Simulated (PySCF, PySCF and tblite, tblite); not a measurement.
# C6H5ClO2: conformers and averaged spectra

Aim: find the conformers of C6H5ClO2 (`C#C/C(=C/C(=O)O)CCl`), weigh them, and average their properties.

Programs: PySCF 2.14.0 with density-fitted response routines of our own, and tblite 0.8.0. All values are computed, except where a source is named. Atoms count from 0 throughout.

## Step 1: The molecule as given

14 atoms, charge 0, multiplicity 1; geometry from: MMFF94s geometry.

Bonds of the start (Å): C0–C1 1.20, C0–H9 1.07, C1–C2 1.43, C2–C3 1.33, C2–C7 1.51, C3–C4 1.47, C3–H10 1.09, C4–O5 1.22, C4–O6 1.34, C7–Cl8 1.78, C7–H12 1.09, C7–H13 1.10, O6–H11 0.98.

## Step 2: GFN2-xTB relaxation, conformer 1

The job: settings as JSON, then the geometry in Å.

```
{"job": {"xc": "GFN2-xTB", "basis": "xTB", "kind": "relax"}, "charge": 0, "multiplicity": 1}
C      0.102500     2.597800     1.752700
C     -0.023200     1.661800     1.009800
C     -0.148400     0.528500     0.145700
C      0.742600    -0.452600     0.267400
C      0.765800    -1.695200    -0.514600
O      0.057800    -1.996700    -1.465900
O      1.734000    -2.505300    -0.072400
C     -1.274200     0.578300    -0.859500
Cl    -2.766600    -0.083400    -0.143200
H      0.184800     3.435000     2.412400
H      1.517200    -0.398600     1.031400
H      1.664300    -3.301200    -0.644100
H     -1.493200     1.607400    -1.156500
H     -1.064200     0.023800    -1.785500
```

Started as:

```bash
> OMP_NUM_THREADS=1 python ens_run.py task.json out
```

This one command runs the whole study; its stages follow in the order run.

The log of the run:

```text
step      E/eV     max force
  0    -761.63765    1.223
  1    -761.66050    1.502
  2    -761.68381    1.148
  3    -761.69355    0.942
  4    -761.70664    0.284
  5    -761.71508    0.271
  6    -761.72004    0.354
  7    -761.72280    0.130
  8    -761.72416    0.093
  9    -761.72498    0.096
 10    -761.72584    0.077
 11    -761.72677    0.078
 12    -761.72752    0.068
 13    -761.72807    0.059
 14    -761.72861    0.059
 15    -761.72930    0.069
 16    -761.73011    0.081
 17    -761.73087    0.074
 18    -761.73144    0.057
 19    -761.73184    0.041
 20    -761.73217    0.053
 21    -761.73250    0.052
 22    -761.73289    0.064
 23    -761.73337    0.063
 24    -761.73395    0.078
 25    -761.73461    0.077
 26    -761.73527    0.060
 27    -761.73583    0.074
 28    -761.73628    0.063
 29    -761.73666    0.053
 30    -761.73706    0.053
 31    -761.73751    0.061
 32    -761.73797    0.051
 33    -761.73842    0.060
 34    -761.73889    0.077
 35    -761.73943    0.077
 36    -761.74001    0.079
 37    -761.74050    0.064
 38    -761.74087    0.044
 39    -761.74117    0.048
 40    -761.74145    0.041
 41    -761.74171    0.043
 42    -761.74190    0.032
 43    -761.74190    0.032
 44    -761.74199    0.026
 45    -761.74218    0.047
 46    -761.74223    0.041
 47    -761.74228    0.070
 48    -761.74242    0.050
 49    -761.74263    0.040
 50    -761.74275    0.037
 51    -761.74302    0.047
 52    -761.74327    0.050
 53    -761.74352    0.051
 54    -761.74383    0.049
 55    -761.74423    0.067
 56    -761.74467    0.057
 57    -761.74502    0.046
 58    -761.74526    0.048
 59    -761.74546    0.041
 60    -761.74569    0.051
 61    -761.74589    0.039
 62    -761.74602    0.030
 63    -761.74612    0.026
 64    -761.74622    0.025
 65    -761.74633    0.024
 66    -761.74643    0.033
 67    -761.74655    0.041
 68    -761.74673    0.044
 69    -761.74697    0.049
 70    -761.74722    0.035
 71    -761.74741    0.030
 72    -761.74754    0.031
 73    -761.74766    0.035
 74    -761.74780    0.036
 75    -761.74792    0.024
 76    -761.74801    0.027
 77    -761.74811    0.026
 78    -761.74827    0.041
 79    -761.74850    0.056
 80    -761.74877    0.054
 81    -761.74900    0.035
 82    -761.74917    0.052
 83    -761.74944    0.047
 84    -761.74980    0.060
 85    -761.75085    0.094
 86    -761.75120    0.065
 87    -761.75156    0.045
 88    -761.75170    0.043
 89    -761.75185    0.056
 90    -761.75200    0.048
 91    -761.75227    0.030
 92    -761.75237    0.025
 93    -761.75246    0.018
 94    -761.75249    0.011
 95    -761.75251    0.013
 96    -761.75254    0.014
 97    -761.75257    0.016
 98    -761.75259    0.009
 99    -761.75260    0.009
100    -761.75261    0.009
101    -761.75262    0.009
102    -761.75263    0.009
103    -761.75263    0.007
104    -761.75264    0.007
105    -761.75264    0.006
106    -761.75265    0.007
107    -761.75266    0.012
108    -761.75267    0.014
109    -761.75268    0.012
110    -761.75269    0.006
111    -761.75269    0.010
112    -761.75269    0.016
113    -761.75270    0.005
114    -761.75270    0.014
115    -761.75271    0.022
116    -761.75272    0.017
117    -761.75272    0.006
118    -761.75273    0.007
119    -761.75273    0.017
120    -761.75274    0.019
121    -761.75274    0.011
122    -761.75274    0.002
```

Gain 0.115 eV; displacement 0.31 Å root mean square.

**GFN2-xTB relaxation, conformer 2**

The job: settings as JSON, then the geometry in Å.

```
{"job": {"xc": "GFN2-xTB", "basis": "xTB", "kind": "relax"}, "charge": 0, "multiplicity": 1}
C      3.038500    -0.763700    -0.466300
C      1.886600    -0.410300    -0.315200
C      0.542000    -0.001000    -0.108600
C     -0.398400    -0.964000    -0.076700
C     -1.850900    -0.877400     0.134900
O     -2.601200    -1.839700     0.124400
O     -2.317500     0.364400     0.311600
C      0.289100     1.490100    -0.008800
Cl     0.363000     2.013100     1.684800
H      4.036800    -1.069300    -0.597800
H     -0.086800    -2.010900    -0.171400
H     -3.282700     0.227200     0.462000
H      1.047600     2.043500    -0.549700
H     -0.666700     1.797600    -0.445300
```

The log of the run:

```text
step      E/eV     max force
  0    -761.54532    1.281
  1    -761.55097    3.056
  2    -761.59398    0.839
  3    -761.60843    0.771
  4    -761.62142    0.259
  5    -761.63308    0.233
  6    -761.63668    0.223
  7    -761.63888    0.094
  8    -761.63998    0.088
  9    -761.64099    0.104
 10    -761.64187    0.087
 11    -761.64255    0.062
 12    -761.64305    0.072
 13    -761.64355    0.069
 14    -761.64419    0.092
 15    -761.64501    0.093
 16    -761.64592    0.082
 17    -761.64673    0.066
 18    -761.64732    0.057
 19    -761.64774    0.048
 20    -761.64805    0.053
 21    -761.64832    0.043
 22    -761.64853    0.048
 23    -761.64869    0.033
 24    -761.64869    0.033
 25    -761.64876    0.023
 26    -761.64886    0.123
 27    -761.64893    0.087
 28    -761.64901    0.036
 29    -761.64913    0.029
 30    -761.64929    0.071
 31    -761.64945    0.067
 32    -761.64961    0.037
 33    -761.64975    0.035
 34    -761.64989    0.051
 35    -761.64999    0.039
 36    -761.65007    0.026
 37    -761.65014    0.028
 38    -761.65022    0.040
 39    -761.65030    0.031
 40    -761.65038    0.030
 41    -761.65047    0.031
 42    -761.65055    0.032
 43    -761.65062    0.029
 44    -761.65070    0.025
 45    -761.65077    0.026
 46    -761.65083    0.029
 47    -761.65088    0.024
 48    -761.65092    0.015
 49    -761.65095    0.013
 50    -761.65098    0.018
 51    -761.65102    0.019
 52    -761.65106    0.018
 53    -761.65109    0.019
 54    -761.65113    0.018
 55    -761.65116    0.016
 56    -761.65118    0.014
 57    -761.65121    0.014
 58    -761.65123    0.013
 59    -761.65124    0.012
 60    -761.65126    0.009
 61    -761.65127    0.009
 62    -761.65129    0.016
 63    -761.65131    0.020
 64    -761.65133    0.017
 65    -761.65136    0.014
 66    -761.65138    0.018
 67    -761.65142    0.026
 68    -761.65148    0.033
 69    -761.65155    0.027
 70    -761.65162    0.023
 71    -761.65167    0.020
 72    -761.65174    0.035
 73    -761.65186    0.048
 74    -761.65203    0.047
 75    -761.65221    0.032
 76    -761.65232    0.030
 77    -761.65239    0.029
 78    -761.65240    0.083
 79    -761.65254    0.032
 80    -761.65263    0.026
 81    -761.65277    0.038
 82    -761.65286    0.034
 83    -761.65293    0.017
 84    -761.65295    0.027
 85    -761.65299    0.015
 86    -761.65302    0.011
 87    -761.65306    0.015
 88    -761.65307    0.013
 89    -761.65308    0.009
 90    -761.65309    0.009
 91    -761.65309    0.016
 92    -761.65310    0.011
 93    -761.65313    0.020
 94    -761.65315    0.020
 95    -761.65316    0.014
 96    -761.65319    0.020
 97    -761.65324    0.039
 98    -761.65333    0.069
 99    -761.65339    0.072
100    -761.65357    0.039
101    -761.65365    0.025
102    -761.65371    0.036
103    -761.65376    0.037
104    -761.65383    0.020
105    -761.65389    0.013
106    -761.65391    0.016
107    -761.65392    0.020
108    -761.65393    0.010
109    -761.65395    0.008
110    -761.65397    0.020
111    -761.65399    0.022
112    -761.65402    0.016
113    -761.65404    0.012
114    -761.65407    0.021
115    -761.65411    0.034
116    -761.65416    0.034
117    -761.65422    0.017
118    -761.65428    0.026
119    -761.65435    0.047
120    -761.65443    0.046
121    -761.65449    0.022
122    -761.65456    0.026
123    -761.65463    0.050
124    -761.65471    0.062
125    -761.65477    0.047
126    -761.65482    0.023
127    -761.65486    0.024
128    -761.65488    0.030
129    -761.65490    0.022
130    -761.65491    0.011
131    -761.65492    0.007
132    -761.65493    0.010
133    -761.65493    0.007
134    -761.65494    0.007
135    -761.65494    0.007
136    -761.65494    0.005
137    -761.65494    0.002
```

Gain 0.110 eV; displacement 0.27 Å root mean square.

## Step 3: Shieldings, conformer 1: PBE0/pcSseg-1

The job: settings as JSON, then the geometry in Å.

```
{"job": {"xc": "PBE0", "basis": "pcSseg-1", "kind": "nmr", "pop": true}, "charge": 0, "multiplicity": 1}
C     -0.042720     2.553958     1.784163
C     -0.073709     1.608560     1.043534
C     -0.141358     0.510323     0.155486
C      0.770590    -0.475916     0.246515
C      0.828395    -1.670548    -0.598388
O      0.160966    -1.912428    -1.576951
O      1.765910    -2.523018    -0.153784
C     -1.269755     0.539683    -0.824515
Cl    -2.819681     0.688065     0.067300
H     -0.007428     3.375667     2.436201
H      1.541285    -0.426902     1.001964
H      1.794069    -3.311519    -0.717790
H     -1.198990     1.416612    -1.469844
H     -1.308254    -0.373010    -1.416057
```

The log of the run:

```text
coarse grid: 13416 points
cycle   1  E = -841.3337464068  dE =  1.586e+00  |g| = 9.432e-01  |ddm| = 3.816e+00
cycle   2  E = -840.9966608938  dE =  3.371e-01  |g| = 1.636e+00  |ddm| = 2.281e+00
cycle   3  E = -841.4848328896  dE = -4.882e-01  |g| = 3.146e-01  |ddm| = 1.683e+00
cycle   4  E = -841.5027588391  dE = -1.793e-02  |g| = 9.116e-02  |ddm| = 2.836e-01
cycle   5  E = -841.5041447521  dE = -1.386e-03  |g| = 2.338e-02  |ddm| = 7.165e-02
cycle   6  E = -841.5042555555  dE = -1.108e-04  |g| = 8.885e-03  |ddm| = 2.831e-02
cycle   7  E = -841.5042717984  dE = -1.624e-05  |g| = 4.161e-03  |ddm| = 8.637e-03
cycle   8  E = -841.5042758021  dE = -4.004e-06  |g| = 7.649e-04  |ddm| = 3.793e-03
final grid: 128272 points
cycle   9  E = -841.5785510286  dE = -2.926e-05  |g| = 1.109e-02  |ddm| = 5.092e-02
cycle  10  E = -841.5785119853  dE =  3.904e-05  |g| = 1.796e-02  |ddm| = 2.504e-02
cycle  11  E = -841.5785732927  dE = -6.131e-05  |g| = 2.761e-03  |ddm| = 1.652e-02
cycle  12  E = -841.5785747348  dE = -1.442e-06  |g| = 7.243e-04  |ddm| = 2.251e-03
cycle  13  E = -841.5785748364  dE = -1.016e-07  |g| = 1.578e-04  |ddm| = 5.667e-04
cycle  14  E = -841.5785748408  dE = -4.359e-09  |g| = 9.650e-05  |ddm| = 1.907e-04
cycle  15  E = -841.5785748428  dE = -1.979e-09  |g| = 1.922e-05  |ddm| = 8.166e-05
cycle  16  E = -841.5785748428  dE = -7.981e-11  |g| = 5.940e-06  |ddm| = 1.880e-05
converged SCF energy = -841.5785748428

GIAO shielding tensors (ppm)
atom      isotropic    diamagn.    paramagn.     s11        s22        s33       span
  0 C       87.519     258.270    -170.751     34.791     37.301    190.466    155.675
  1 C       99.621     249.803    -150.182     -1.085      3.548    296.400    297.485
  2 C       36.165     258.972    -222.806    -78.426     38.891    148.031    226.457
  3 C       54.807     250.580    -195.773    -47.433     69.195    142.658    190.091
  4 C       15.193     247.526    -232.333    -83.909     52.358     77.129    161.038
  5 O      -89.426     404.055    -493.480   -300.805   -241.024    273.553    574.358
  6 O      113.625     389.201    -275.576    -30.136    132.407    238.602    268.738
  7 C      140.478     242.398    -101.920    113.930    139.203    168.300     54.369
  8 Cl     828.244    1145.260    -317.016    641.605    761.318   1081.810    440.204
  9 H       28.412      33.525      -5.113     24.459     25.040     35.737     11.278
 10 H       25.262      31.098      -5.836     22.072     23.119     30.596      8.524
 11 H       25.447      28.440      -2.992     20.520     22.684     33.138     12.617
 12 H       27.818      26.960       0.858     23.043     26.428     33.983     10.940
 13 H       25.019      28.186      -3.167     17.559     23.434     34.063     16.504
```

It took 29 s on 1 thread of Arm Neoverse V2, shared host; peak memory 0.83 GiB.

This run: HOMO -7.80 eV, LUMO -2.45 eV; dipole 2.40 D.

The fields below are evaluated on a grid from the run's orbitals.

Frontier orbitals at PBE0/pcSseg-1, with the share of their density that lies nearest to each atom:

| orbital | energy (eV) | lies on |
| --- | --- | --- |
| HOMO | -7.80 | C0, C3 about 27 % each; C1 16 %; C2 12 % |
| LUMO | -2.45 | C2 24 %; C3 18 %; C0, C4 about 13 % each |

ELF in a plane through or near 12 of the atoms.

Ten even steps from '0' (0.00) to '9' (1.00):
```
0000000000000000000000000000
0000000000000000000000000000
0000000000000000000000000000
0000000000001100000000000000
0000000220049910023224630000
0000003774089940156679994000
0000015896089940478579996000
0000688445266621558248982000
0001899776775265863756520000
0000786352493731946876200000
0000000267431432544543100000
0000004884610189610000000000
0000016884811642520000000000
0000003678519952531210000000
0000000234119984423320000000
0000000000008820123310000000
0000000000001100022200000000
0000000000000000011000000000
0000000000000000000000000000
0000000000000000000000000000
```
The map spans 12.8 Å across and 9.3 Å up, centred on the molecule. Atoms in the plane (x, y in Å): C0 (2.9, 1.2), C1 (1.8, 0.7), C2 (0.5, 0.0), C3 (-0.6, 0.7), C4 (-1.9, 0.2), O5 (-2.3, -1.0), O6 (-2.9, 1.1), C7 (0.6, -1.5), H9 (3.8, 1.7), H10 (-0.6, 1.8), H11 (-3.8, 0.8), H13 (-0.4, -1.9).

log10 of the density (e/Å³) in the same plane.

Ten even steps from ' ' (-4.0) to '@' (2.1):
```
                                                        
                                                        
                        ....      ..........            
            ..........::::::......::::::::::::..        
          ..--------::--====--::::------====----..      
        ::--==++++====++++++==--====++++++++++==--..    
      ..--==++****++==++****++====++**********==--..    
    ..::==++**%%##**++**##**++++****##%%%%**++==--..    
    ..::==++**####******@@##******%%####****==--::..    
      ::==++++****####******####**##****++++==--::      
      ..::--==++**##**++++**####**++++====----::..      
        ..--==**####**++==++******++====----::..        
        ..--==**##%%**++++++**##**++==----::..          
          ::==++++**++++****####**++====--::            
          ..--==========++******++++====--::            
            ..::::::::--==============----::            
                  ....::--------====----::..            
                      ....::::::------::..              
                              ..........                
                                                        
```
The map spans 12.8 Å across and 9.3 Å up, centred on the molecule. Atoms in the plane (x, y in Å): C0 (2.9, 1.2), C1 (1.8, 0.7), C2 (0.5, 0.0), C3 (-0.6, 0.7), C4 (-1.9, 0.2), O5 (-2.3, -1.0), O6 (-2.9, 1.1), C7 (0.6, -1.5), H9 (3.8, 1.7), H10 (-0.6, 1.8), H11 (-3.8, 0.8), H13 (-0.4, -1.9).

On the surface of density 0.002 e/bohr³ the electrostatic potential runs from -1.27 V near O5 to 2.49 V near H11.

[end of part 1 of 2]
